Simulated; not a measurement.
# GdGe3As3: a trial structure relaxed

Where does this trial cell of GdGe3As3 go when cell and atoms are let free?

Computed with an electronic-structure code (DFT PBE, scalar-relativistic, plane waves, PAW, unless a step's input says otherwise).

### Step 1. Starting point

The structure is cubic, space group Pm-3m (No. 221). Conventional cell: a = 5.561 Å, b = 5.561 Å, c = 5.561 Å, α = 90.00°, β = 90.00°, γ = 90.00°. Gd (site symmetry m-3m) has 6 Ge at 2.78 Å as nearest neighbours. Ge (site symmetry 4/mmm) is surrounded by 2 Gd at 2.78 Å and 4 As at 2.78 Å. Around As (site symmetry 4/mmm) lie 4 Ge at 2.78 Å.

Structure file:

```xyz
7
Lattice="5.5607 0.0000 0.0000 0.0000 5.5607 0.0000 0.0000 0.0000 5.5607" Properties=species:S:1:pos:R:3 pbc="T T T"
Gd    2.7804    2.7804    2.7804
Ge    0.0000    2.7804    2.7804
Ge    2.7804    0.0000    2.7804
Ge    2.7804    2.7804    0.0000
As    2.7804    0.0000    0.0000
As    0.0000    2.7804    0.0000
As    0.0000    0.0000    2.7804
```

The cell is invented: random cell by space group and Wyckoff sites (Pm-3m, No. 221). The dimensions are guesses.

### Step 2. The guess as it stands, on a coarse mesh

input.yaml

```yaml
crystal:
  lattice:
    - [5.56072697, 0.0, 0.0]
    - [0.0, 5.56072697, 0.0]
    - [0.0, 0.0, 5.56072697]
  atoms:
    - { symbol: Gd, position: [0.5, 0.5, 0.5], spin: 7.0 }
    - { symbol: Ge, position: [0.0, 0.5, 0.5] }
    - { symbol: Ge, position: [0.5, 0.0, 0.5] }
    - { symbol: Ge, position: [0.5, 0.5, 0.0] }
    - { symbol: As, position: [0.5, 0.0, 0.0] }
    - { symbol: As, position: [0.0, 0.5, 0.0] }
    - { symbol: As, position: [0.0, 0.0, 0.5] }
basis:
  ecutwfc: 420
kpoints:
  mp_grid: { grid: [4, 4, 4] }
hamiltonian:
  xc: pbe
scf:
  occupations: { method: gaussian, width: 0.1 }
  lower_state_search: "off"
output:
  forces: true
  stress: true
  eigenvalues: true
  populations: true
magnetization:
  spin_polarized: true
```

Launch:

```sh
> dft run input.yaml --threads 1 --pin off --max-ram 2048MiB --backend cpu --events-out ev --progress --plain --runs-dir out
```

The log of the run (excerpt; [...] marks lines left out):

```text
[...]
SCF converged after 24 iterations
Magnetization: 7.1436 μB (56.0718 up, 48.9282 down)
Absolute magnetization: 7.1605 μB (∫|ρ↑−ρ↓|, with the PAW one-centre terms)
Spin contamination: 0.0838 ħ² per cell (⟨S²⟩ above its minimum at these occupations)
Per-site moments (μB) at R_I (Å): [(6.878491355052985, 1.1468999375625), (0.00046368861914190053, 1.1468999375625), (0.00046368861914279744, 1.1468999375625), (0.00046368861914425623, 1.1468999375625), (0.017048223281030752, 1.1468999375625), (0.017048223281030762, 1.1468999375625), [...]
Free energy (F): -36782.874834 eV
[...]
E sigma→0 (E₀):  -36782.860023 eV
Entropy (-TS):   -0.029623 eV (-4.232 meV/atom)
Fermi energy:    9.128297 eV
[...]
--- Forces (eV/Å), atoms counted from 1 ---
  atom   1  Gd     0.00000000    -0.00000000    -0.00000000
  atom   2  Ge     0.00000000     0.00000000     0.00000000
  atom   3  Ge     0.00000000    -0.00000000    -0.00000000
  atom   4  Ge     0.00000000    -0.00000000     0.00000000
  atom   5  As     0.00000000     0.00000000    -0.00000000
  atom   6  As     0.00000000     0.00000000    -0.00000000
  atom   7  As     0.00000000     0.00000000    -0.00000000
[...]
--- Stress (GPa, compression-positive) ---
        0.833112       0.000000       0.000000
        0.000000       0.833112       0.000000
        0.000000       0.000000       0.833112
  P = ⅓ Tr σ = 0.8331 GPa (8.331 kbar)
--- Band table (eV; the first three rows and the last of 20) ---
[...]
--- Löwdin populations: 7 sites ---
  site symbol       q [e]    m [muB]
     0     Gd     17.7382     7.0317
     1     Ge     14.0417     0.0056
     2     Ge     14.0417     0.0056
     3     Ge     14.0417     0.0056
     4     As     14.9758     0.0291
     5     As     14.9758     0.0291
     6     As     14.9758     0.0291
  spilling = 0.001993 (of n_electrons = 105.000000)
```

Wall time 34 s (1 thread of Arm Neoverse V2, shared host); peak memory 0.58 GiB.

By site:

| atom | moment in the atom's sphere (μB) | Löwdin electrons |
| --- | --- | --- |
| Gd1 | 6.88 | 17.74 |
| Ge2 | 0.00 | 14.04 |
| Ge3 | 0.00 | 14.04 |
| Ge4 | 0.00 | 14.04 |
| As5 | 0.02 | 14.98 |
| As6 | 0.02 | 14.98 |
| As7 | 0.02 | 14.98 |

The Löwdin counts miss 0.21 of the 105 electrons, which the atomic orbitals do not span, so they are no charges.

Read-out: pressure 0.8 GPa, largest force 0.00 eV/Å, gap on this mesh none (metal). A guess like this is first relaxed loosely on the coarse mesh.

### Step 3. Rough relaxation on the coarse mesh

Edit input.yaml of step 2 so:

```diff
@@ -29 +29,6 @@
   spin_polarized: true
+relax:
+  adjacent_minimum: "off"
+  f_tol: 0.04
+  max_steps: 70
+  cell: { stress_tol: 0.4 }
```

Launch:

```sh
> dft run input.yaml --threads 1 --pin off --max-ram 2048MiB --backend cpu --events-out ev --progress --plain --runs-dir out
```

The log of the run:

```text
Warning: RAYON_NUM_THREADS=1 ignored (pool sized by the plan → 1); use --threads N
Gd: projections on atomic orbitals take those of the free atom [Kr 4d10] 4f7 5s2 5p6 5d1 6s2, of charge +0.00 (hamiltonian.pseudopotentials.projection_atoms); the dataset's partial waves leave at most 2.5e-4 of an orbital's norm unspanned inside its sphere
Engine: dft, aarch64-unknown-linux-gnu
Pseudopotentials: kind: paw
Pseudopotential: Gd, paw, valence charge 18, recommended cutoff 420 eV (normal), Gd.paw
Pseudopotential: Ge, paw, valence charge 14, recommended cutoff 420 eV (normal), Ge.paw
Pseudopotential: As, paw, valence charge 15, recommended cutoff 420 eV (normal), As.paw
Functional definition: PBE
  parameter kappa = 0.804
  parameter beta = 0.06672455060314922
  exchange = pbe_x(kappa = kappa, mu = beta*pi^2/3)
  correlation = pbe_c(beta = beta)
Crystal: 7 atoms, lattice volume = 171.947 Å³
Basis set: ecut = 420 eV, 3407 PW (Γ), exchange–correlation on 80×80×80 points (8 copies of the dense FFT grid, shifted against one another)
Bands: 68, of which v1, the nominal top of the filled ones, is band 53 counted from 1 (52 counted from 0)
Symmetry: 48 space group operations
Space group: Pm-3m (ITA 221), of the structure as read, at distance tolerance 5.6e-5 Å
Magnetic group: BNS 221.92 (UNI 1594), of the structure as read, at distance tolerance 5.6e-5 Å
k-points: 10 of 64
Non-local potential: Gd, projectors of the file, l = 0: 3, l = 1: 2, l = 2: 2, l = 3: 3
Non-local potential: Ge, projectors of the file, l = 0: 2, l = 1: 2, l = 2: 3, l = 3: 1
Non-local potential: As, projectors of the file, l = 0: 2, l = 1: 2, l = 2: 3, l = 3: 1
PAW form: soft (Blöchl's): semilocal exchange-correlation on the pseudo side does not see the compensation charge
PAW one-centre angular grid: Gd, 590 points (default); XC on 64 Gauss nodes
PAW one-centre angular grid: Ge, 590 points (default); XC on 64 Gauss nodes
PAW one-centre angular grid: As, 590 points (default); XC on 64 Gauss nodes
Initial density: superposition of atomic densities (chi_scale 0.1, normalization cell, long waves kept (reshape's long-wave potential 0.01 eV rms))
Starting moments: Σ|m| = 7 μB on 1 of 7 sites
Initial wavefunctions: pseudopotential atomic-orbital guess
Functional: x = pbe(κ = 0.804, μ = 0.2195149727645171), c = pbe(β = 0.06672455060314922)
SCF iter   1: F=—  HF=-36802.595721 eV  |F-HF|=—  |Δ(HF+E_count)|=         —  Δρ=3.53e-1 (↑1.16e-1 ↓3.53e-1)  dr2=5.42e2  dr2_m=2.56e1  M=0.208 μB ∫|m|=1.190 μB  β_m=0.02  ethr=3.10e-3  ⟨swp⟩=5.8  Hψ=4452  notcnv=0  defer=2
Mixer restart at iter 1: flushing history
preconditioner: auto → Kerker (q_TF=auto, 2.513 Å⁻¹)  [metal: Δε(μ)=0.028 eV  Ē_g=16.409 eV  σ=0.100 eV  W_gap=0.16  n_scr=32 (ndim 8)  ℏωp=24.2 eV  f_vac=0.031  D(μ)=2.47/eV (n_scr^D=18)]
spin=Collinear: Kerker preconditioning applied to the charge; magnetization (m = ρ↑ − ρ↓) channel mixes plain (no charge-response kernel on spin).
SCF iter   2: F=—  HF=-36790.585636 eV  |F-HF|=—  |Δ(HF+E_count)|=    1.20e1  Δρ=2.99e-1 (↑1.06e-1 ↓2.99e-1)  dr2=4.18e2  dr2_m=1.76e1  M=0.633 μB ∫|m|=1.572 μB  β_m=0.03  ethr=3.10e-3  ⟨swp⟩=2.6  Hψ=2329  notcnv=0  defer=133
Mixer restart at iter 2: flushing history
SCF iter   3: F=—  HF=-36784.660289 eV  |F-HF|=—  |Δ(HF+E_count)|=    5.93e0  Δρ=9.74e-2 (↑9.74e-2 ↓5.90e-2)  dr2=5.39e1  dr2_m=6.67e0  M=5.973 μB ∫|m|=6.247 μB  β_m=0.50  ethr=3.10e-3  ⟨swp⟩=3.6  Hψ=2119  notcnv=0  defer=138
Mixer restart at iter 3: flushing history
SCF iter   4: F=—  HF=-36783.935546 eV  |F-HF|=—  |Δ(HF+E_count)|=   7.25e-1  Δρ=1.14e-1 (↑6.11e-2 ↓1.14e-1)  dr2=1.16e1  dr2_m=1.13e1  M=7.227 μB ∫|m|=7.475 μB  β_m=0.29  ethr=3.10e-3  ⟨swp⟩=3.5  Hψ=3006  notcnv=0  defer=96
Mixer restart at iter 4: flushing history
SCF iter   5: F=—  HF=-36782.370427 eV  |F-HF|=—  |Δ(HF+E_count)|=    1.57e0  Δρ=8.14e-2 (↑4.86e-2 ↓8.14e-2)  dr2=9.99e0  dr2_m=5.97e0  M=7.111 μB ∫|m|=7.341 μB  β_m=0.64  ethr=3.10e-3  ⟨swp⟩=2.2  Hψ=1850  notcnv=0  defer=103
Mixer restart at iter 5: flushing history
SCF iter   6: F=—  HF=-36780.519656 eV  |F-HF|=—  |Δ(HF+E_count)|=    1.85e0  Δρ=2.40e-2 (↑2.40e-2 ↓2.13e-2)  dr2=1.17e1  dr2_m=1.82e-1  M=6.509 μB ∫|m|=6.669 μB  β_m=0.15  ethr=3.10e-3  ⟨swp⟩=2.5  Hψ=2539  notcnv=0  defer=104
Mixer restart at iter 6: flushing history
SCF iter   7: F=—  HF=-36781.032237 eV  |F-HF|=—  |Δ(HF+E_count)|=   5.13e-1  Δρ=4.09e-2 (↑1.92e-2 ↓4.09e-2)  dr2=4.00e0  dr2_m=1.09e0  M=6.985 μB ∫|m|=7.151 μB  β_m=0.13  ethr=3.10e-3  ⟨swp⟩=2.0  Hψ=1679  notcnv=0  defer=89
Mixer restart at iter 7: flushing history
SCF iter   8: F=—  HF=-36780.983391 eV  |F-HF|=—  |Δ(HF+E_count)|=   4.88e-2  Δρ=3.54e-2 (↑1.75e-2 ↓3.54e-2)  dr2=3.78e0  dr2_m=7.94e-1  M=6.957 μB ∫|m|=7.118 μB  β_m=0.22  ethr=3.10e-3  ⟨swp⟩=1.5  Hψ=1430  notcnv=0  defer=90
Mixer restart at iter 8: flushing history
SCF iter   9: F=—  HF=-36780.966852 eV  |F-HF|=—  |Δ(HF+E_count)|=   1.65e-2  Δρ=2.80e-2 (↑1.50e-2 ↓2.80e-2)  dr2=3.44e0  dr2_m=4.58e-1  M=6.923 μB ∫|m|=7.073 μB  β_m=1.00  ethr=3.10e-3  ⟨swp⟩=1.5  Hψ=1382  notcnv=0  defer=90
SCF iter  10: F=—  HF=-36781.234690 eV  |F-HF|=—  |Δ(HF+E_count)|=   2.68e-1  Δρ=2.18e-2 (↑7.78e-3 ↓2.18e-2)  dr2=1.03e0  dr2_m=1.01e-1  M=7.223 μB ∫|m|=7.246 μB  β_m=1.00  ethr=3.10e-3  ⟨swp⟩=2.7  Hψ=1902  notcnv=0  defer=87
SCF iter  11: F=—  HF=-36781.816238 eV  |F-HF|=—  |Δ(HF+E_count)|=   5.82e-1  Δρ=1.05e-2 (↑7.54e-3 ↓1.05e-2)  dr2=6.12e-1  dr2_m=4.15e-3  M=7.253 μB ∫|m|=7.267 μB  β_m=0.30  ethr=9.83e-4  ⟨swp⟩=2.5  Hψ=1945  notcnv=0  defer=116
Mixer restart at iter 11: flushing history
spin-set hold released at iteration 11 (site moments contracting): the magnetisation degrees of freedom join the quasi-Newton model from the next iteration; the mixer history was flushed
SCF iter  12: F=—  HF=-36782.336898 eV  |F-HF|=—  |Δ(HF+E_count)|=   5.21e-1  Δρ=3.11e-3 (↑3.11e-3 ↓2.78e-3)  dr2=4.93e-2  dr2_m=4.62e-4  M=7.166 μB ∫|m|=7.180 μB  β_m=0.60  ethr=5.83e-4  ⟨swp⟩=2.4  Hψ=2264  notcnv=0  defer=121
SCF iter  13: F=—  HF=-36783.170687 eV  |F-HF|=—  |Δ(HF+E_count)|=   8.34e-1  Δρ=1.18e-2 (↑1.02e-2 ↓1.18e-2)  dr2=1.04e0  dr2_m=2.96e-3  M=7.225 μB ∫|m|=7.237 μB  β_m=0.47  ethr=4.70e-5  ⟨swp⟩=3.5  Hψ=3360  notcnv=0  defer=125
SCF iter  14: F=—  HF=-36782.882253 eV  |F-HF|=—  |Δ(HF+E_count)|=   2.88e-1  Δρ=4.19e-3 (↑1.07e-3 ↓4.19e-3)  dr2=5.29e-2  dr2_m=4.37e-3  M=7.201 μB ∫|m|=7.211 μB  β_m=0.56  ethr=4.70e-5  ⟨swp⟩=3.9  Hψ=3297  notcnv=0  defer=121
SCF iter  15: F=—  HF=-36782.875176 eV  |F-HF|=—  |Δ(HF+E_count)|=   7.08e-3  Δρ=1.60e-3 (↑4.14e-4 ↓1.60e-3)  dr2=7.85e-3  dr2_m=7.80e-4  M=7.173 μB ∫|m|=7.184 μB  β_m=0.78  ethr=4.70e-5  ⟨swp⟩=2.2  Hψ=2026  notcnv=0  defer=121
SCF iter  16: F=—  HF=-36782.874731 eV  |F-HF|=—  |Δ(HF+E_count)|=   4.45e-4  Δρ=8.38e-4 (↑2.15e-4 ↓8.38e-4)  dr2=3.14e-3  dr2_m=2.08e-4  M=7.140 μB ∫|m|=7.156 μB  β_m=0.89  ethr=7.47e-6  ⟨swp⟩=2.2  Hψ=2347  notcnv=0  defer=121
SCF iter  17: F=—  HF=-36782.875041 eV  |F-HF|=—  |Δ(HF+E_count)|=   3.11e-4  Δρ=6.46e-4 (↑1.79e-4 ↓6.46e-4)  dr2=1.45e-3  dr2_m=1.26e-4  M=7.137 μB ∫|m|=7.155 μB  β_m=0.71  ethr=2.99e-6  ⟨swp⟩=2.0  Hψ=2260  notcnv=0  defer=121
SCF iter  18: F=—  HF=-36782.874819 eV  |F-HF|=—  |Δ(HF+E_count)|=   2.22e-4  Δρ=1.27e-4 (↑6.90e-5 ↓1.27e-4)  dr2=1.68e-4  dr2_m=6.35e-6  M=7.140 μB ∫|m|=7.159 μB  β_m=0.82  ethr=1.38e-6  ⟨swp⟩=2.2  Hψ=2227  notcnv=0  defer=121
SCF iter  19: F=—  HF=-36782.874857 eV  |F-HF|=—  |Δ(HF+E_count)|=   3.80e-5  Δρ=8.27e-5 (↑4.72e-5 ↓8.27e-5)  dr2=3.11e-5  dr2_m=1.84e-6  M=7.141 μB ∫|m|=7.162 μB  β_m=0.91  ethr=1.60e-7  ⟨swp⟩=2.0  Hψ=2279  notcnv=0  defer=121
SCF iter  20: F=—  HF=-36782.874833 eV  |F-HF|=—  |Δ(HF+E_count)|=   2.41e-5  Δρ=2.99e-5 (↑1.88e-5 ↓2.99e-5)  dr2=4.89e-6  dr2_m=2.05e-7  M=7.142 μB ∫|m|=7.164 μB  β_m=0.82  ethr=2.96e-8  ⟨swp⟩=2.0  Hψ=2338  notcnv=0  defer=121
SCF iter  21: F=—  HF=-36782.874834 eV  |F-HF|=—  |Δ(HF+E_count)|=   5.86e-7  Δρ=1.71e-5 (↑9.11e-6 ↓1.71e-5)  dr2=9.51e-7  dr2_m=1.15e-7  M=7.143 μB ∫|m|=7.164 μB  β_m=0.79  ethr=4.66e-9  ⟨swp⟩=2.0  Hψ=2262  notcnv=0  defer=121
SCF iter  22: F=—  HF=-36782.874834 eV  |F-HF|=—  |Δ(HF+E_count)|=   8.22e-7  Δρ=1.43e-5 (↑7.03e-6 ↓1.43e-5)  dr2=9.60e-7  dr2_m=2.76e-8  M=7.143 μB ∫|m|=7.164 μB  β_m=0.64  ethr=9.05e-10  ⟨swp⟩=2.0  Hψ=2269  notcnv=0  defer=121
SCF iter  23: F=—  HF=-36782.874834 eV  |F-HF|=—  |Δ(HF+E_count)|=   7.05e-8  Δρ=4.56e-6 (↑2.72e-6 ↓4.56e-6)  dr2=1.47e-7  dr2_m=6.75e-9  M=7.143 μB ∫|m|=7.165 μB  β_m=0.66  ethr=9.05e-10  ⟨swp⟩=2.0  Hψ=2262  notcnv=0  defer=121
SCF iter  24: F=-36782.874834 eV  HF=-36782.874834 eV  |F-HF|=9.17e-10  |Δ(HF+E_count)|=   7.23e-8  Δρ=1.49e-6 (↑1.12e-6 ↓1.49e-6)  dr2=1.88e-8  dr2_m=4.88e-10  M=7.144 μB ∫|m|=7.165 μB  ethr=9.52e-11  ⟨swp⟩=10.8  Hψ=5135  notcnv=0
SCF 1 converged in 24 iterations: F = -36782.874834 eV  dr2 = 1.88e-8
relax step   1: F+E_penalty+E_count = -36782.87483439 eV  Δ(F+E_penalty+E_count) = +0.000e0 eV  max|allowed force component| = 7.314e-29 eV/Å  Δτ_max = 0.0000 Å  P = +0.833 GPa  Ω = 171.947 Å³  (24 SCF iters, dr2 threshold 1.00e-7 eV, accepted)
[... 17 lines left out ...]
relax step   2: F+E_penalty+E_count = -36782.87819436 eV  Δ(F+E_penalty+E_count) = -3.360e-3 eV  max|allowed force component| = 2.311e-28 eV/Å  Δτ_max = 0.0000 Å  P = -0.504 GPa  Ω = 176.198 Å³  energy of the carried Pulay correction = -6.170e-4 eV  (9 SCF iters, dr2 threshold 7.00e-7 eV, accepted)
[... 13 lines left out ...]
relax step   3: F+E_penalty+E_count = -36782.88107553 eV  Δ(F+E_penalty+E_count) = -2.881e-3 eV  max|allowed force component| = 5.304e-29 eV/Å  Δτ_max = 0.0000 Å  P = -0.013 GPa  Ω = 174.570 Å³  energy of the carried Pulay correction = -3.826e-4 eV  (8 SCF iters, dr2 threshold 6.36e-7 eV, accepted)
[... 11 lines left out ...]
relax step   4: F+E_penalty+E_count = -36782.88149503 eV  Δ(F+E_penalty+E_count) = -4.195e-4 eV  max|allowed force component| = 4.771e-29 eV/Å  Δτ_max = 0.0000 Å  P = -0.012 GPa  Ω = 174.570 Å³  stress off target by 1.18e-2 GPa  SCF on the basis re-selected at this cell (its energy is not comparable with the rows above)  (6 SCF iters)
basis re-selected at this cell: Δ(F+E_penalty+E_count) = -4.195e-4 eV, ΔP = +0.001 GPa vs the last step (what re-selecting the basis moved, of the pressure what is left beyond the Pulay correction that the steps carried, after the strain that the cell walked since its last selection, with what the two solves' SCF thresholds leave and, on support functions, any second-order correction that the steps lacked; it is no measure of the basis error at this ecutwfc). This SCF's stress stands 1.18e-2 GPa from its target on what of the cell is left free (relax.cell.stress_tol is 4.00e-1 GPa) and its largest allowed force component is 4.77e-29 eV/Å (relax.f_tol is 4.00e-2 eV/Å): within both
SCF converged after 6 iterations
Magnetization: 7.1342 μB (56.0671 up, 48.9329 down)
Absolute magnetization: 7.1541 μB (∫|ρ↑−ρ↓|, with the PAW one-centre terms)
Spin contamination: 0.0879 ħ² per cell (⟨S²⟩ above its minimum at these occupations)
Per-site moments (μB) at R_I (Å): [(6.880874008400161, 1.1527030408982857), (-0.0005071102243952779, 1.1527030408982857), (-0.0005071102243939462, 1.1527030408982857), (-0.0005071102243939686, 1.1527030408982857), (0.01666898457530465, 1.1527030408982857), (0.0166689845753059, 1.1527030408982857), (0.016668984575303972, 1.1527030408982857)]
Free energy (F): -36782.881495 eV
Harris-Foulkes:  -36782.881495 eV  (|F-HF|=7.09e-9)
Internal energy: -36782.851539 eV  (E = F + TS)
E sigma→0 (E₀):  -36782.866517 eV
Entropy (-TS):   -0.029956 eV (-4.279 meV/atom)
Fermi energy:    8.922839 eV
--- Per-component energies (eV) ---
  E_band       = -1264.367565
  E_kinetic    = 1039.169995
  E_local      = -15052.839722  (includes V_loc(G=0)·N_el)
  E_nonlocal   = -474.347458
  E_hartree    = 7116.711000
  E_xc         = -694.541057
  E_vxc        = -679.891156  (∫ρ·V_xc dr)
  E_paw        = -18005.040563  (= ΣΔE_a)
  E_vpaw       = -329.879431  (= ΣTr[D̂ρ^β])
  E_aug_tail   = 0.000858  (compensation charges beyond the density's cutoff)
  E_ewald      = -10711.964592
  E_smearing   = -0.029956  (= −TS)
  E_closure    = 0.000000  (closes the sum)
  Σ components = -36782.881495   (vs F -36782.881495, Δ=0.00e0)
--- Forces (eV/Å), atoms counted from 1 ---
  atom   1  Gd    -0.00000000     0.00000000     0.00000000
  atom   2  Ge     0.00000000    -0.00000000    -0.00000000
  atom   3  Ge    -0.00000000     0.00000000    -0.00000000
  atom   4  Ge    -0.00000000    -0.00000000     0.00000000
  atom   5  As    -0.00000000     0.00000000     0.00000000
  atom   6  As     0.00000000     0.00000000     0.00000000
  atom   7  As     0.00000000    -0.00000000    -0.00000000
  max |Σ_I F_I| component: 8.57e-29 eV/Å
--- Stress (GPa, compression-positive) ---
       -0.011775       0.000000      -0.000000
        0.000000      -0.011775      -0.000000
       -0.000000      -0.000000      -0.011775
  P = ⅓ Tr σ = -0.0118 GPa (-0.118 kbar)
--- Band table (eV; the first three rows and the last of 20) ---
  k-point 0 ↑: bands = ["-35.7284", "-27.0293", "-27.0293", "-27.0281", "-27.0217", "-27.0217", "-27.0217", "-26.9512", "-26.9512", "-26.9512", "-26.9492", "-26.9492", "-26.9492", "-26.9289", "-26.9281", "-26.9281", "-15.6006", "-15.6006", "-15.5912", "-15.5809", "-15.5809", "-15.5809", "-15.5103", "-15.5103", "-15.5103", "-15.5028", "-15.5028", "-15.5011", "-15.4996", "-15.4996", "-15.4996", "-13.2935", "-13.2935", "-13.2935", "-3.4187", "-1.6425", "-1.6425", "2.0247", "2.0247", "2.8069", "4.3485", "4.3485", "4.3485", "4.7331", "4.7331", "4.7331", "4.8110", "4.8191", "4.8191", "4.8191", "5.8270", "5.8270", "5.8270", "8.9114", "8.9114", "8.9114", "9.8407", "9.8407", "9.8407", "10.4935", "10.4935", "10.4935", "12.9042", "12.9042", "13.8271", "14.9690", "14.9690", "14.9690"]
[... 3 lines left out ...]
--- Relaxed structure (3 steps of the walk, 3 accepted, 1 SCFs on fresh bases) ---
  F+E_penalty+E_count = -36782.88149503 eV   max|allowed force component| = 4.771e-29 eV/Å   (the final SCF, on the basis selected at the relaxed cell)
  cell:  # Å, volume = 174.5703 Å³
    - [5.5888632285977495, 2.5679065925163148e-34, 1.2839532962581572e-34]
    - [2.5679065925163148e-34, 5.5888632285977495, 1.2839532962581572e-34]
    - [2.5679065925163143e-34, 1.2839532962581572e-34, 5.5888632285977495]
  atoms:
    - { symbol: Gd, position: [0.49999999999999994, 0.49999999999999994, 0.49999999999999994] }
    - { symbol: Ge, position: [-3.3149766146331484e-46, 0.49999999999999994, 0.49999999999999994] }
    - { symbol: Ge, position: [0.49999999999999994, -5.069940650926785e-46, 0.49999999999999994] }
    - { symbol: Ge, position: [0.49999999999999994, 0.49999999999999994, -8.700383684292115e-47] }
    - { symbol: As, position: [0.49999999999999994, -1.2899831596788973e-46, -4.50013394238223e-47] }
    - { symbol: As, position: [-1.3919945703689861e-45, 0.49999999999999994, 7.498441394163655e-48] }
    - { symbol: As, position: [-1.475999565207184e-45, -1.500009010597942e-46, 0.49999999999999994] }
--- Löwdin populations: 7 sites ---
  site symbol       q [e]    m [muB]
     0     Gd     17.7183     7.0306
     1     Ge     14.0480     0.0037
     2     Ge     14.0480     0.0037
     3     Ge     14.0480     0.0037
     4     As     14.9775     0.0283
     5     As     14.9775     0.0283
     6     As     14.9775     0.0283
  spilling = 0.001952 (of n_electrons = 105.000000)
```

Wall time 81 s (1 thread of Arm Neoverse V2, shared host); peak memory 0.6 GiB.

Step by step:

```
step  energy from step 1 (eV/cell)  largest force component (eV/Å)  pressure (GPa)  volume (Å³)
   1                        0.0000                          0.0000            0.83       171.95
   2                       -0.0034                          0.0000           -0.50       176.20
   3                       -0.0062                          0.0000           -0.01       174.57
   4                       -0.0067                          0.0000           -0.01       174.57
```

Step 1 is the start. Step 4 repeats the geometry before it on a plane-wave basis chosen anew for that cell, so its energy need not be comparable with the rows above.

|  | before | after | change |
| --- | --- | --- | --- |
| a (Å) | 5.561 | 5.589 | +0.5 % |
| b (Å) | 5.561 | 5.589 | +0.5 % |
| c (Å) | 5.561 | 5.589 | +0.5 % |
| volume (Å³/atom) | 24.56 | 24.94 | +1.5 % |
| shortest distance (Å) | 2.780 | 2.794 | +0.5 % |
| space group (0.01 Å) | Pm-3m | Pm-3m | same |

The run keeps the 48 symmetry operations of the start, so it could not have lowered the symmetry.

By site:

| atom | moment in the atom's sphere (μB) | Löwdin electrons |
| --- | --- | --- |
| Gd1 | 6.88 | 17.72 |
| Ge2 | 0.00 | 14.05 |
| Ge3 | 0.00 | 14.05 |
| Ge4 | 0.00 | 14.05 |
| As5 | 0.02 | 14.98 |
| As6 | 0.02 | 14.98 |
| As7 | 0.02 | 14.98 |

The Löwdin counts miss 0.21 of the 105 electrons, which the atomic orbitals do not span, so they are no charges.

(Continued in part 2 of 2.)
